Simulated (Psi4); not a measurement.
# SnH2F2 (SMILES [F][SnH2][F]): M06-2X/def2-SVP (core potential)

Aim: the energy change on altering one bond length of SnH2F2 at M06-2X/def2-SVP (core potential), from 2 runs. 

Program for the calculation: Psi4 1.11.

4 further runs of the same task are left out: 3 that didn't finish, 1 set aside as unsound or not needed.

**1. The structure to begin with**

SnH2F2 has 5 atoms, charge 0, and is taken as a singlet. SMILES: `[F][SnH2][F]`. The shape is that of a PBE0-D4/def2-TZVP optimisation.

Bond lengths: F1–Sn2 1.909 Å, Sn2–F3 1.909 Å, Sn2–H4 1.692 Å, Sn2–H5 1.692 Å. Angles: F1–Sn2–F3 103.3°, F1–Sn2–H4 107.1°, F1–Sn2–H5 107.1°, F3–Sn2–H4 107.1°, F3–Sn2–H5 107.1°, H4–Sn2–H5 123.6°.

**2. The energy at M06-2X/def2-SVP (core potential)**

File f2h2sn.dat:

```
memory 2.2 GB

molecule {
  F     -0.64912092    -0.67330942     3.29076907
  Sn     0.24358570    -0.13832795    -0.16289439
  F     -2.32663080     2.09891881    -1.34624089
  H     -0.16516206    -2.92359529    -1.68015550
  H      2.99181440     1.49685206    -0.17952398
  units bohr
  symmetry c1
}

set globals {
  basis                def2-SVP
  puream               true
  e_convergence        1e-09
  d_convergence        1e-08
  scf_type             pk
  dft_radial_points    99
  dft_spherical_points 590
}

result, w = energy('m06-2x', return_wfn=True)
oeprop(w, 'DIPOLE', 'LOWDIN_CHARGES', 'MAYER_INDICES')
```

Run with:

```
$ psi4 f2h2sn.dat f2h2sn.out -n 1
```

f2h2sn.out:

```text
[...]
    !!!  WARNING: ECP capability is in beta. Please check occupations closely.  !!!
[...]
  Running in c1 symmetry.
[...]
  Nuclear repulsion =  144.609737176078340
[...]
  Multiplicity = 1
[...]
  Nalpha       = 21
  Nbeta        = 21
[...]
    Number of basis functions: 64
[...]
   @RKS iter   1:  -414.78382311014025   -1.85780e+00   9.54977e-03 ADIIS/DIIS
[...]
   @RKS iter  11:  -414.91553423043973   -5.11591e-13   1.66067e-09 DIIS
[...]
    Orbital Energies [Eh]
    ---------------------
    Doubly Occupied:
       1A    -25.199094     2A    -25.199074     3A     -5.381301
       4A     -3.698428     5A     -3.697191     6A     -3.693986
       7A     -1.280106     8A     -1.265377     9A     -1.208826
      10A     -1.207938    11A     -1.205574    12A     -1.185872
      13A     -1.162363    14A     -0.612274    15A     -0.499758
      16A     -0.497439    17A     -0.494187    18A     -0.469807
      19A     -0.462131    20A     -0.448630    21A     -0.407241
[...]
  @RKS Final Energy:  -414.91553423043973
   => Energetics <=
    Nuclear Repulsion Energy =            144.6097371760783403
    One-Electron Energy =                -944.7348024496988046
    Two-Electron Energy =                 404.3812637451352430
    DFT Exchange-Correlation Energy =     -19.1717327019544790
    Empirical Dispersion Energy =           0.0000000000000000
    VV10 Nonlocal Energy =                  0.0000000000000000
    Total Energy =                       -414.9155342304397323
[...]
 Multipole Moments:
 ------------------------------------------------------------------------------------
     Multipole            Electronic (a.u.)      Nuclear  (a.u.)        Total (a.u.)
 ------------------------------------------------------------------------------------
 L = 1.  Multiply by 2.5417464519 to convert [e a0] to [Debye]
 Dipole X            :         13.2464769          -12.1669827            1.0794942
 Dipole Y            :         -6.5114846            5.9808578           -0.5306268
 Dipole Z            :         -8.6843375            7.9766790           -0.7076585
 Magnitude           :                                                    1.3955834
[...]
```

It took 25 s on 1 thread of Intel Xeon at 2.50GHz (Skylake/Cascade Lake), shared host; peak memory 1.3 GiB.

**3. The distorted shape: energy and gradient at M06-2X/def2-SVP (core potential)**

File calc.inp:

```
memory 2200 MB

molecule system {
  0 1
  F      0.064548    -0.711486     1.929268
  Sn     0.536948    -0.428386     0.101668
  F     -1.231200     1.110700    -0.712400
  H      0.320648    -1.902286    -0.701232
  H      1.991248     0.436914     0.092868
  symmetry c1
}

set globals {
  basis                def2-SVP
  reference            rks
  puream               true
  e_convergence        1e-09
  d_convergence        1e-08
  scf_type             pk
  dft_radial_points    99
  dft_spherical_points 590
}

result, w = gradient('m06-2x', return_wfn=True)
```

Run with:

```
$ psi4 -n 1 calc.inp calc.out
```

calc.out:

```text
[...]
    !!!  WARNING: ECP capability is in beta. Please check occupations closely.  !!!
[...]
  Running in c1 symmetry.
[...]
  Nuclear repulsion =  129.533259418077279
[...]
  Multiplicity = 1
[...]
  Nalpha       = 21
  Nbeta        = 21
[...]
    Number of basis functions: 64
[...]
   @RKS iter   1:  -414.67554997884974   -1.90612e+00   1.01477e-02 ADIIS/DIIS
[...]
   @RKS iter  12:  -414.84788232923279   -2.09752e-11   6.56940e-09 DIIS
[...]
    Orbital Energies [Eh]
    ---------------------
    Doubly Occupied:
       1A    -25.222763     2A    -25.131398     3A     -5.412506
       4A     -3.729673     5A     -3.727402     6A     -3.723727
       7A     -1.297954     8A     -1.239879     9A     -1.237629
      10A     -1.235751    11A     -1.234127    12A     -1.199302
      13A     -1.125915    14A     -0.620908    15A     -0.507228
      16A     -0.500818    17A     -0.492865    18A     -0.438408
      19A     -0.389740    20A     -0.382942    21A     -0.382050
[...]
  @RKS Final Energy:  -414.84788232923279
   => Energetics <=
    Nuclear Repulsion Energy =            129.5332594180772787
    One-Electron Energy =                -914.5789706335033316
    Two-Electron Energy =                 389.3240931072824651
    DFT Exchange-Correlation Energy =     -19.1262642210891727
    Empirical Dispersion Energy =           0.0000000000000000
    VV10 Nonlocal Energy =                  0.0000000000000000
    Total Energy =                       -414.8478823292327888
[...]
 Multipole Moments:
 ------------------------------------------------------------------------------------
     Multipole            Electronic (a.u.)      Nuclear  (a.u.)        Total (a.u.)
 ------------------------------------------------------------------------------------
 L = 1.  Multiply by 2.5417464519 to convert [e a0] to [Debye]
 Dipole X            :         17.0214080          -15.2592883            1.7621198
 Dipole Y            :         -9.7940115            8.6725599           -1.1214516
 Dipole Z            :         -6.9562776            6.5529611           -0.4033166
 Magnitude           :                                                    2.1272950
[...]
  -Total Gradient:
     Atom            X                  Y                   Z
    ------   -----------------  -----------------  -----------------
       1        0.001815489754     0.000520930463    -0.005357562092
       2        0.055939069242    -0.049776495291     0.028958058425
       3       -0.060722495625     0.052457678940    -0.026785605079
       4        0.002489106300     0.000196824702     0.002242480436
       5        0.000085028386    -0.003170601932     0.001098419177
[...]
```

Run time: 30 s. Hardware: 1 thread of Intel Xeon at 2.50GHz (Skylake/Cascade Lake), shared host; peak memory 1.2 GiB.

**4. What came out**

At M06-2X/def2-SVP (core potential):

```
                                                          quantity          value
                                         first shape: total energy  -414.91553 Eh
                                        first shape: dipole moment         3.55 D
                                          first shape: HOMO energy      -11.08 eV
                                          first shape: LUMO energy        0.32 eV
                                        first shape: HOMO–LUMO gap       11.40 eV
                                     distorted shape: total energy  -414.84788 Eh
                                    distorted shape: dipole moment         5.41 D
                                      distorted shape: HOMO energy      -10.40 eV
                                      distorted shape: LUMO energy       -1.60 eV
                                    distorted shape: HOMO–LUMO gap        8.79 eV
                         distorted shape: largest force on an atom     4.350 eV/Å
energy change with the Sn2–F3 bond stretched from 1.909 to 2.481 Å       1.841 eV
```

What this shows: With the Sn2–F3 bond stretched from 1.909 to 2.481 Å the energy rises by 1.84 eV (178 kJ/mol). The first shape isn't relaxed at this level, so the change isn't measured from a minimum.
